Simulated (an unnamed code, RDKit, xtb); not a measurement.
# Isomers of C5H6N2O, a sample narrowed down, part 2 of 2

Which of a sample of isomers of C5H6N2O is the most stable in the gas at 298.15 K, and what are its properties? The sample is small against all isomers, and the most stable one of this formula need not be in it.

xtb, the unnamed code and PySCF; isolated molecules.

### 10 c171a at MP2/def2-TZVPP

input.yaml reads:

```yaml
crystal:
  periodic: [false, false, false]
  atoms:
    - {symbol: C, position_ang: [-1.527750, -1.724098, 1.108492]}
    - {symbol: C, position_ang: [-0.882163, -0.364029, 1.254336]}
    - {symbol: C, position_ang: [-0.583749, 1.758476, 0.108658]}
    - {symbol: C, position_ang: [-0.761428, 2.615493, -0.926217]}
    - {symbol: C, position_ang: [-1.517543, 2.239485, -2.071774]}
    - {symbol: "N", position_ang: [-1.092208, 0.485213, 0.164209]}
    - {symbol: N, position_ang: [-2.146322, 1.870916, -2.979085]}
    - {symbol: O, position_ang: [-0.234569, -0.013569, 2.214939]}
    - {symbol: H, position_ang: [-1.121721, -2.253097, 0.230989]}
    - {symbol: H, position_ang: [-1.327528, -2.310514, 2.012487]}
    - {symbol: H, position_ang: [-2.616194, -1.626065, 0.966785]}
    - {symbol: H, position_ang: [-1.642959, 0.152720, -0.623584]}
    - {symbol: H, position_ang: [-0.005905, 2.035767, 0.992537]}
    - {symbol: H, position_ang: [-0.321603, 3.612826, -0.890197]}
basis:
  gaussian:
    orbitals: def2-TZVPP
correlation:
  method: mp2
  frozen_orbitals: {C: 1, O: 1, "N": 1, H: 0}
```

Launch:

```
$ dft run input.yaml --threads 2 --pin off --max-ram 5220MiB --events-out events.jsonl --progress --plain --runs-dir runs
```

The log of the run:

```text
Warning: RAYON_NUM_THREADS=2 ignored (pool sized by the plan → 2); use --threads N
Functional definition: HF
  name "HF"
  exchange = exact_x
  correlation = 0
2032 factors; integrals over basis functions are off by at most 1.0e-3 eV
mean field evaluation 1: about -10244.7875 eV, gradient 5.2e1 eV
mean field evaluation 2: about -10245.2572 eV, gradient 5.2e1 eV
mean field evaluation 4: about -10251.4920 eV, gradient 7.5e0 eV
mean field evaluation 8: about -10251.6807 eV, gradient 8.0e-1 eV
mean field evaluation 16: about -10251.6837 eV, gradient 5.4e-6 eV
mean field -10251.68374409 eV, -376.7424287547 hartree, gradient 5.4e-6 eV, S^2 0.000000; 0 other end points of the search recorded, 0 dependent functions left out; unrestricted orbitals would lower it
8 core orbitals not correlated: weight in the atoms' cores, before any rotation towards them, 1.000 or more for the frozen orbitals, at most 0.000 for the correlated occupied ones
reference -10251.68374409 eV, -376.7424287547 hartree; 21, 21 occupied and 303, 303 virtual orbitals, 2032 factors
second order -38.36105028 eV of doubles, -0.00000000 eV of singles
Total energy: -10290.04479437 eV, -378.1521713504 hartree
```

It took 49 s on 2 threads of Intel Xeon at 2.50GHz (Skylake/Cascade Lake), shared host; peak memory 1.1 GiB.

### 11 c485a at CCSD(T)/def2-SVP

input.yaml reads:

```yaml
crystal:
  periodic: [false, false, false]
  atoms:
    - {symbol: C, position_ang: [1.147633, -1.500876, -1.018760]}
    - {symbol: C, position_ang: [-0.356630, -1.486413, -1.184026]}
    - {symbol: C, position_ang: [-2.349110, -0.214555, -0.611205]}
    - {symbol: C, position_ang: [-2.998996, 0.816334, -0.024575]}
    - {symbol: C, position_ang: [-4.411387, 0.963596, -0.110267]}
    - {symbol: "N", position_ang: [-0.988818, -0.406119, -0.561050]}
    - {symbol: N, position_ang: [-5.564263, 1.103299, -0.167537]}
    - {symbol: O, position_ang: [-0.983173, -2.316996, -1.801213]}
    - {symbol: H, position_ang: [1.597368, -0.631235, -1.525438]}
    - {symbol: H, position_ang: [1.543048, -2.420811, -1.464378]}
    - {symbol: H, position_ang: [1.430466, -1.455651, 0.045189]}
    - {symbol: H, position_ang: [-0.420332, 0.263922, -0.053344]}
    - {symbol: H, position_ang: [-2.873155, -0.986168, -1.179806]}
    - {symbol: H, position_ang: [-2.457273, 1.581010, 0.542115]}
basis:
  gaussian:
    orbitals: def2-SVP
magnetization:
  spin_polarized: false
correlation:
  method: ccsd_t
  frozen_orbitals: {C: 1, O: 1, "N": 1, H: 0}
```

Launch:

```
$ dft run input.yaml --threads 2 --pin off --max-ram 5220MiB --events-out events.jsonl --progress --plain --runs-dir runs
```

The log of the run (excerpt; [...] marks lines left out):

```text
Warning: RAYON_NUM_THREADS=2 ignored (pool sized by the plan → 2); use --threads N
[... 2 set-up lines as earlier in the session ...]
[...]
1457 factors; integrals over basis functions are off by at most 1.1e-3 eV
[...]
mean field -10239.82934598 eV, -376.3067876590 hartree, gradient 2.3e-6 eV, S^2 0.000000; 0 other end points of the search recorded, 0 dependent functions left out; unrestricted orbitals would lower it
8 core orbitals not correlated: weight in the atoms' cores, before any rotation towards them, 1.000 or more for the frozen orbitals, at most 0.000 for the correlated occupied ones
reference -10239.82934598 eV, -376.3067876590 hartree; 21, 21 occupied and 113, 113 virtual orbitals, 1457 factors
second order -31.27990730 eV of doubles, -0.00000000 eV of singles
cycle   1  -31.29621281 eV  change   -1.6e-2 eV  update   1.5e-1
[...]
cycle  10  -32.48344823 eV  change   -2.9e-5 eV  update   3.5e-5
perturbative correction -1.25689498 eV, -0.0461900387 hartree
Total energy: -10273.56968919 eV, -377.5467224020 hartree
```

Wall time 1.9 min (2 threads of Intel Xeon at 2.50GHz (Skylake/Cascade Lake), shared host); peak memory 1.3 GiB.

For c171a, c485a, c130a, c556a, c268a, c323a the log finds that unrestricted Hartree-Fock orbitals lie lower, a sign to watch the closed-shell reference there.

### 12 Putting it together

Energies in kcal/mol from c171a; G adds the thermal terms to the CCSD(T)/def2-SVP + MP2/def2-TZVPP - MP2/def2-SVP energy. The columns left of the relaxed level are at the tight-binding geometries.

```
label            SMILES     spin  GFN2-xTB  HF/STO-3G  r2SCAN-D4/def2-SVP  B3LYP-D3(BJ)/def2-SVP  HF/def2-SVP  MP2/def2-SVP  CCSD(T)/def2-SVP + MP2/def2-TZVPP - MP2/def2-SVP     G  share at equilibrium     T1
c171a   CC(=O)N/C=C\C#N  singlet       0.0        0.0                 0.0                    0.0          0.0           0.0                                               0.0   0.0                99.0 %  0.016
c485a   CC(=O)N/C=C/C#N  singlet       1.5        0.9                 2.7                    2.7          2.1           2.1                                               2.9   2.8                 1.0 %  0.016
c130a  C/C(O)=N\C=C\C#N  singlet      10.8       13.3                16.3                   16.2         18.1          16.2                                              13.6  13.5               < 0.1 %  0.016
c556a  C/C(O)=N\C=C/C#N  singlet      12.0       13.7                16.7                   16.5         18.7          16.6                                              14.2  14.4               < 0.1 %  0.015
c268a  C/C(O)=N/C=C\C#N  singlet       9.8       20.7                18.2                   17.8         21.3          18.0                                              15.3  14.7               < 0.1 %  0.016
c323a  C/C(O)=N/C=C/C#N  singlet      10.3       19.2                19.3                   18.7         21.1          18.2                                              16.2  15.3               < 0.1 %  0.016
```

Lowest found: c171a, `CC(=O)N/C=C\C#N`, a singlet. Bond lengths: C1–C2 1.513 Å, C3–C4 1.355 Å, C4–C5 1.423 Å, C2–N6 1.398 Å, C3–N6 1.372 Å, C5–N7 1.164 Å, C2–O8 1.210 Å, C1–H9 1.102 Å, C1–H10 1.096 Å, C1–H11 1.102 Å, N6–H12 1.017 Å, C3–H13 1.092 Å, C4–H14 1.091 Å. Some angles: C1–C2–N6 114.0°, C1–C2–O8 124.4°, N6–C2–O8 121.6°, C3–C4–C5 121.1°, C4–C3–N6 124.7°, C4–C5–N7 176.6°, C2–N6–C3 122.7°, C2–C1–H9 110.6°, C2–C1–H10 108.9°, C2–C1–H11 110.7°.

```xyz
14

C    -1.5277   -1.7241    1.1085
C    -0.8822   -0.3640    1.2543
C    -0.5837    1.7585    0.1087
C    -0.7614    2.6155   -0.9262
C    -1.5175    2.2395   -2.0718
N    -1.0922    0.4852    0.1642
N    -2.1463    1.8709   -2.9791
O    -0.2346   -0.0136    2.2149
H    -1.1217   -2.2531    0.2310
H    -1.3275   -2.3105    2.0125
H    -2.6162   -1.6261    0.9668
H    -1.6430    0.1527   -0.6236
H    -0.0059    2.0358    0.9925
H    -0.3216    3.6128   -0.8902
```

### 13 Results

What follows sums up all 2 parts.

```
                                 quantity                                                                                                                   value
                   lowest structure found                                                                                                CC(=O)N/C=C\C#N, singlet
                            next finalist                                                                      CC(=O)N/C=C/C#N, singlet, 2.8 kcal/mol higher in G
share at equilibrium, among the finalists                                                                                                                  99.0 %
                                   funnel  26 starts, 25 minima at GFN2-xTB from these starts (26 with those found later), 17 screening runs, 6 relaxed, 6 ranked
```

**Reading.** The search ends on `CC(=O)N/C=C\C#N`. The next finalist is drawn with the same bonds. GFN2-xTB, HF/STO-3G, r2SCAN-D4/def2-SVP, B3LYP-D3(BJ)/def2-SVP, HF/def2-SVP and MP2/def2-SVP already put its bonding pattern lowest among the structures in one piece. 9 minima inside the window were never screened. The search is not exhaustive (a finite list of starts, one conformer a finalist), so a lower isomer can't be ruled out. Patterns outside the rules of the enumeration were met only by chance.
